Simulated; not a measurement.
I need vertical and adiabatic energies of changing the electron count of GeO. Use the program through its Python package. Settings (for the species named): B3LYP, def2-SVP basis, multiplicity 1.

```yaml
atoms:
  - { symbol: Ge, position_ang: [0.0000, 0.0000, 0.0000] }
  - { symbol: O, position_ang: [0.0000, 0.0000, 1.7600] }
```

Script `geo_adiabatic.py`:
```python
"""Vertical and adiabatic ionisation of GeO."""

import itertools
import warnings

import dft as az
from ase.data import atomic_numbers, covalent_radii
import numpy as np

warnings.simplefilter("ignore", az.DeckWarning)

geometry_ang = [
    ("Ge", [0.0, 0.0, 0.0]),
    ("O", [0.0, 0.0, 1.76]),
]
geo = az.Crystal.molecule()
for symbol, xyz in geometry_ang:
    geo = geo.atom(symbol, xyz)

base = (
    geo.calculation()
    .basis(gaussian="def2-SVP")
    .functional("b3lyp")
)
symbols = [site.symbol for site in geo.cartesian_sites]
start = np.array([site.position_ang for site in geo.cartesian_sites], dtype=float)
summary = base.relax(force_tolerance=0.01, max_steps=100).run(threads=1, backend="cpu").report
end = np.array(summary["positions_ang"])

minimum = az.Crystal.molecule()
for symbol, place in zip(symbols, end):
    minimum = minimum.atom(symbol, place.tolist())
ion = (
    minimum.calculation()
    .basis(gaussian="def2-SVP")
    .functional("b3lyp")
    .charge(1)
    .spin("collinear", total=1)
)
vertical = ion.run(threads=1, backend="cpu").report
settled = ion.relax(force_tolerance=0.01, max_steps=80).run(threads=1, backend="cpu").report
print(f"vertical ionisation energy   {vertical['free_energy_ev'] - summary['free_energy_ev']:.3f} eV")
print(f"adiabatic, no zero point     {settled['free_energy_ev'] - summary['free_energy_ev']:.3f} eV")
print(f"relaxation energy of the ion {vertical['free_energy_ev'] - settled['free_energy_ev']:.3f} eV")
ionised = np.array(settled["positions_ang"])
# pairs closer than 1.2 times the sum of covalent radii, before or after
radius = [covalent_radii[atomic_numbers[s]] for s in symbols]
span = lambda where, i, j: np.linalg.norm(where[i] - where[j])
bonded = [(i, j) for i, j in itertools.combinations(range(len(symbols)), 2) if min(span(end, i, j), span(ionised, i, j)) < 1.2 * (radius[i] + radius[j])]
print("pair        before    after (A)")
for i, j in bonded:
    print(f"{symbols[i]}{i}-{symbols[j]}{j}".ljust(10), f"{span(end, i, j):8.4f} {span(ionised, i, j):8.4f}")
```

```console
$ python geo_adiabatic.py
vertical ionisation energy   11.056 eV
adiabatic, no zero point     10.801 eV
relaxation energy of the ion 0.255 eV
pair        before    after (A)
Ge0-O1       1.6320   1.7912
```

Reading the output:
- The energies are electronic: no zero-point or thermal terms, and the basis set is short of its limit. The product may relax into another structure. Each relaxation finds its nearest minimum, which needn't be the lowest.
- b3lyp holds the VWN-RPA fit, as in Gaussian; the form of ORCA and Turbomole is b3lyp5.
- The spin state was assumed, and another may lie lower.
- Wall time of the script: 28 s on 1 thread of Arm Neoverse V1, on a shared host, peak memory 0.2 GiB.
